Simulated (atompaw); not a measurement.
# Pseudopotential generation for Tm: PAW (atompaw), PBEsol

Aim: build the potential from the settings below, then test how well it stands in for the atom: scattering, ghost states and the plane-wave cutoff that it needs.

Method: atompaw 4.2.0.5, PBEsol, scalar-relativistic.

**1. The atom and the settings**

The settings as typed:

```
element                 : thulium (Tm, Z = 69)
type                    : PAW
frozen core             : [Kr] 4d10
valence charge          : 23
reference configuration : 4f13 5s2 5p6 5d0 6s2 6p0
partial waves           : 5s (bound): rc 1.50 bohr; 6s (bound): rc 3.00 bohr; 5p (bound): rc 2.35 bohr; 6p (bound, empty): rc 2.90 bohr; 5d (bound, empty): rc 3.00 bohr; 5d channel at 2.25 Ry: rc 3.00 bohr; 4f (bound): rc 0.90 bohr; 4f channel at 1.2 Ry: rc 0.90 bohr
local potential         : ultrasoft scheme with l = 4 at 0 Ry, radius 1.95 bohr
core correction         : smooth core density matched at 1.55 bohr
augmentation charge     : besselshape compensation charge, radius 2.65 bohr; PAW radius 3.00 bohr; waves and projectors: custom rrkj gramschmidtortho
```

An earlier all-electron run gives the scale for the radii.

All-electron outer shells of the reference configuration (PBEsol, scalar-relativistic, ld1.x):

```json
{"shell": "4p", "level (eV)": "-325.97", "outermost node (bohr)": "0.26", "outermost maximum (bohr)": "0.49"}
{"shell": "4d", "level (eV)": "-171.48", "outermost node (bohr)": "0.24", "outermost maximum (bohr)": "0.50"}
{"shell": "5s", "level (eV)": "-53.42", "outermost node (bohr)": "0.59", "outermost maximum (bohr)": "1.10"}
{"shell": "5p", "level (eV)": "-26.94", "outermost node (bohr)": "0.64", "outermost maximum (bohr)": "1.26"}
{"shell": "6s", "level (eV)": "-3.89", "outermost node (bohr)": "1.49", "outermost maximum (bohr)": "3.33"}
{"shell": "4f", "level (eV)": "-3.14", "outermost node (bohr)": "–", "outermost maximum (bohr)": "0.50"}
{"shell": "6p", "level (eV)": "-1.10", "outermost node (bohr)": "1.84", "outermost maximum (bohr)": "4.67"}
{"shell": "5d", "level (eV)": "-0.80", "outermost node (bohr)": "0.72", "outermost maximum (bohr)": "2.10"}
```

**2. Generation**

Tm.input

```
Tm 69
GGA-PBESOL scalarrelativistic loggrid 2001 logderivrange -6 5 276
6 6 5 4 0 0
6 1 0
5 2 0
4 3 13
0 0 0
c
c
c
c
v
v
c
c
c
v
v
c
c
v
v
3
3.00 2.65 1.95 1.55
n
n
y
2.25
n
y
1.2
n
custom rrkj gramschmidtortho besselshape
4 0 ultrasoft
1.50
3.00
2.35
2.90
3.00
3.00
0.90
0.90
PWSCFOUT
UPFDX 0.0125d0 UPFXMIN -7.d0 UPFZMESH 69.d0
END
```

The run is started by

```
$ atompaw < Tm.input > Tm.log
```

What the program wrote to the file Tm (summary file):

```text
 Completed calculations for Tm (AE)

 Exchange-correlation type: GGA, Perdew-Burke-Ernzerhof modified (PBEsol)

 Radial integration grid is logarithmic 
 r0 =   9.8597753E-05 h =   6.8032450E-03   n =      2001 rmax =   8.0000000E+01

 Scalar relativistic calculation

 AEatom converged in  85 iterations
   nz     =  69.00
   delta  =       2.890153425149E-14

 All Electron Orbital energies:         
  n  l      occupancy      energy
  1  0      2.0000000E+00 -4.3561648E+03
  2  0      2.0000000E+00 -7.3497200E+02
  3  0      2.0000000E+00 -1.6516427E+02
  4  0      2.0000000E+00 -3.2514504E+01
  5  0      2.0000000E+00 -3.9266889E+00
  6  0      2.0000000E+00 -2.8616316E-01
  2  1      6.0000000E+00 -6.4896835E+02
  3  1      6.0000000E+00 -1.3912710E+02
  4  1      6.0000000E+00 -2.3958970E+01
  5  1      6.0000000E+00 -1.9800387E+00
  6  1      0.0000000E+00 -8.0812744E-02
  3  2      1.0000000E+01 -1.0698235E+02
  4  2      1.0000000E+01 -1.2603806E+01
  5  2      0.0000000E+00 -5.9146363E-02
  4  3      1.3000000E+01 -2.3093317E-01

 Total energy
   Total                    :   -27126.38324608392213

 ---
 Completed calculations for Tm (SC)

 Exchange-correlation type: GGA, Perdew-Burke-Ernzerhof modified (PBEsol)

 Radial integration grid is logarithmic 
 r0 =   9.8597753E-05 h =   6.8032450E-03   n =      2001 rmax =   8.0000000E+01

 Scalar relativistic calculation

 SCatom converged in   4 iterations
   nz     =  69.00
   delta  =       3.187610066717E-14

 Valence Electron Orbital energies:         
  n  l      occupancy      energy
   5  0      2.0000000E+00 -3.9266889E+00
   6  0      2.0000000E+00 -2.8616316E-01
   5  1      6.0000000E+00 -1.9800387E+00
   6  1      0.0000000E+00 -8.0812740E-02
   5  2      0.0000000E+00 -5.9146361E-02
   4  3      1.3000000E+01 -2.3093316E-01

 Total energy
   Total                    :   -27126.38324607554023
   Valence                  :     -938.08922468571836

 PAW parameters: 
       lmax =            3
         rc =    3.0126830550679071     
        irc =         1519
   rc_shape =    2.6654379793597980     
    rc_vloc =    1.9624802670011234     
    rc_core =    1.5571943540122686     
   Vloc: Non norm-conserving form with l= 4;e=   0.0000E+00
   Projector type: RRKJ pseudization + Gram-Schmidt ortho.
   Bessel compensation charge shape zeroed at   2.6654E+00

 Number of basis functions     8
 No.   n  nodes  l      Energy         Cp coeff         Occ
  1    5    4    0   -0.3926689E+01  0.1000000E+01  0.2000000E+01
  2    6    5    0   -0.2861632E+00  0.6353486E+00  0.2000000E+01
  3    5    3    1   -0.1980039E+01  0.1000000E+01  0.6000000E+01
  4    6    4    1   -0.8081274E-01  0.1936163E+01  0.0000000E+00
  5    5    2    2   -0.5914636E-01  0.1000000E+01  0.0000000E+00
  6  999    3    2    0.2250000E+01 -0.2656898E+02  0.0000000E+00
  7    4    0    3   -0.2309332E+00  0.1000000E+01  0.1300000E+02
  8  999    1    3    0.1200000E+01  0.9311528E-02  0.0000000E+00

 Eigenvalues of overlap operator (in the basis of projectors):
    1        2.20920451E-01
    2        7.01218002E-01
    3        7.64691535E-01
    4        1.94334815E+00
    5        2.50957188E+01
    6        4.07888441E+01
    7        2.04420219E+04
    8        2.16651459E+04

 Orbital leakage outside PAW augmentation regions
   orb  is_core?  %out_of_sphere
   1 0    T           0.00
   2 0    T           0.00
   3 0    T           0.00
   4 0    T           0.00
   5 0    F           0.14
   6 0    F          73.12
   2 1    T           0.00
   3 1    T           0.00
   4 1    T           0.00
   5 1    F           1.30
   6 1    F          93.43
   3 2    T           0.00
   4 2    T           0.00
   5 2    F          54.68
   4 3    F           0.68

 Summary of PAW energies
   Total valence energy     :   -938.08507967594448
   Smooth energy            :    141.15381055578078
   One center               :  -1079.23889023172524
   Smooth kinetic           :    242.15791853425503
   Vloc energy              :    -76.25208765507331
   Smooth exch-corr         :    -28.70768292523584
   One-center xc            :   -532.98868568271189
```

Run time: 47 s. Hardware: 1 thread of Intel Xeon 6975P-C, shared host.

All-electron and pseudo partial waves u(r) = r·R(r), from the program's wave files:

```
r (bohr)    6p AE    6p PS    6s AE   6s PS
   0.115  -0.0401  -0.0006  -0.0478  0.0115
   0.231  -0.0211  -0.0023  -0.0308  0.0235
   0.346   0.0806  -0.0050   0.1345  0.0360
   0.462   0.0899  -0.0084   0.1213  0.0496
   0.577   0.0315  -0.0120   0.0001  0.0644
   0.692  -0.0437  -0.0154  -0.1265  0.0806
   0.808  -0.1078  -0.0182  -0.2124  0.0987
   0.923  -0.1501  -0.0198  -0.2473  0.1184
   1.038  -0.1708  -0.0197  -0.2395  0.1399
   1.154  -0.1729  -0.0175  -0.1999  0.1633
   1.269  -0.1607  -0.0127  -0.1404  0.1883
   1.385  -0.1377  -0.0050  -0.0690  0.2150
   1.500  -0.1078   0.0058   0.0062  0.2427
   1.615  -0.0734   0.0196   0.0812  0.2714
   1.731  -0.0361   0.0366   0.1536  0.3011
   1.846   0.0019   0.0564   0.2202  0.3307
   1.962   0.0403   0.0790   0.2810  0.3604
   2.077   0.0775   0.1035   0.3345  0.3893
   2.192   0.1135   0.1298   0.3813  0.4171
   2.308   0.1481   0.1574   0.4219  0.4437
   2.423   0.1806   0.1853   0.4559  0.4681
   2.538   0.2111   0.2131   0.4842  0.4903
   2.654   0.2399   0.2405   0.5075  0.5100
   2.769   0.2665   0.2666   0.5258  0.5266
   2.885   0.2913   0.2913   0.5400  0.5401
   3.000   0.3139   0.3139   0.5502  0.5502
```

**3. Scattering by logarithmic derivatives**

Taken from the files of the generation run. The phase is arctan(r·u′/u) with u = r·R, unwrapped, with energies in Ry. A pole is an energy at which the radial function vanishes at the test radius. The pseudo phase is shifted by a multiple of π to meet the all-electron one at the reference energy. Levels narrower than the energy grid can be missing from the poles. The last column is the largest difference on the grid between −1 and +1 Ry.

| channel | radius (bohr) | reference (Ry) | poles AE | poles PS | window around the reference with phases within 0.05 rad (Ry) | largest difference near zero (rad) |
| --- | --- | --- | --- | --- | --- | --- |
| s | 3.01 | -0.29 | -3.90, 1.86 | -3.90, 1.46, 4.83 | below 1.4 | 0.033 |
| p | 3.01 | -0.08 | -1.89, 3.16 | -1.89, 1.52 | below 0.4 | 0.314 |
| d | 3.01 | -0.06 | 0.64 | 0.64 | the whole range | 0.002 |
| f | 3.01 | -0.23 | -0.20, 3.36 | -0.20, 3.35 | the whole range | 0.004 |

Phases (rad) along the scan:

```
E (Ry)    p AE    p PS    s AE    s PS
 -6.00   1.428   1.426   1.424   1.423
 -5.52   1.421   1.419   1.416   1.415
 -5.04   1.413   1.411   1.406   1.405
 -4.56   1.403   1.401   1.392   1.390
 -4.08   1.391   1.388   1.343   1.341
 -3.60   1.375   1.372  -1.746  -1.747
 -3.12   1.351   1.348  -1.775  -1.777
 -2.64   1.307   1.303  -1.802  -1.804
 -2.16   1.024   1.015  -1.837  -1.840
 -1.68  -1.718  -1.721  -1.890  -1.894
 -1.20  -1.815  -1.818  -1.983  -1.987
 -0.72  -1.893  -1.896  -2.192  -2.195
 -0.24  -2.017  -2.018  -2.892  -2.892
  0.24  -2.303  -2.311  -4.075  -4.092
  0.72  -3.195  -3.425  -4.467  -4.494
  1.20  -4.149  -4.452  -4.612  -4.653
  1.68  -4.458  -4.828  -4.690  -4.760
  2.16  -4.586  -5.485  -4.745  -4.893
  2.64  -4.659  -7.122  -4.793  -5.351
  3.12  -4.709  -7.528  -4.844  -7.360
  3.60  -4.750  -7.657  -4.909  -7.685
  4.08  -4.790  -7.724  -5.016  -7.780
  4.56  -4.834  -7.767  -5.258  -7.832
```

**4. Plane-wave convergence, by spherical Bessel functions**

This step uses the generator's waves and projectors in a separate script. Basis: spherical Bessel functions vanishing at 20 bohr, q² up to the cutoff; potential fixed at the reference.

All-electron valence levels (Ry): 5s -3.9267, 6s -0.2862, 5p -1.9800, 6p -0.0808, 5d -0.0591, 4f -0.2309. The lowest levels of each channel (Ry) by cutoff; the last column sums, over occupied levels, occupation times the distance from the level at 400 Ry. A positive value at high cutoff is not a bound level.

```
cutoff (Ry)     s #1     s #2     p #1     p #2     d #1     f #1  Σ f·Δε (mRy)
          8  -3.7587  -0.2861  -1.7779  -0.0807  -0.0545   0.0987        5833.5
         15  -3.9159  -0.2862  -1.9796  -0.0808  -0.0590   0.0987        4309.3
         25  -3.9261  -0.2862  -1.9800  -0.0808  -0.0591   0.0987        4286.3
         40  -3.9265  -0.2862  -1.9800  -0.0808  -0.0591   0.0987        4285.2
         55  -3.9266  -0.2862  -1.9800  -0.0808  -0.0591   0.0987        4285.0
         90  -3.9266  -0.2862  -1.9801  -0.0808  -0.0591   0.0986        4284.5
        120  -3.9266  -0.2862  -1.9801  -0.0808  -0.0591  -0.0975        1735.0
        180  -3.9266  -0.2862  -1.9801  -0.0808  -0.0591  -0.2275          44.1
        260  -3.9266  -0.2862  -1.9801  -0.0808  -0.0591  -0.2304           6.2
        400  -3.9266  -0.2862  -1.9801  -0.0808  -0.0591  -0.2309           0.0
```

The sum stays within 10 mRy from 260 Ry and within 1 mRy only somewhere over 300 Ry. The sum leaves out empty levels, which can need more. Ghost test: no level below the all-electron spectrum of its channel (s, p, d, f tested).

**5. Outcome**

| quantity | value |
| --- | --- |
| cutoffs for 10 and 1 mRy, occupied levels | 260 Ry and over 300 Ry |
| bound ghosts | none found |
| largest phase difference near zero energy, channels read | 0.314 rad |
| lowest eigenvalue of the overlap (Bessel basis) | 0.343 (s) |
| share of valence orbitals outside the PAW sphere | 5s 0 %, 6s 73 %, 5p 1 %, 6p 93 %, 5d 55 %, 4f 1 % |
| UPF file | written |

**Reading.** It counts as very hard, with 260 Ry needed at the looser tolerance. The tighter tolerance needs over 300 Ry, and converged work needs a cutoff nearer that. The slowest occupied level is 4f: taken alone it needs 260 Ry to come within 1 mRy, against 25 Ry for 5s. The Bessel-basis test finds no level below the valence levels. Near zero energy the largest phase difference among the channels read is 0.31 rad, in the p channel. In the p channel the atom's pole at 3.16 Ry sits lower, at 1.52 Ry, in the pseudo curve. All of this concerns the isolated atom, not yet a solid.
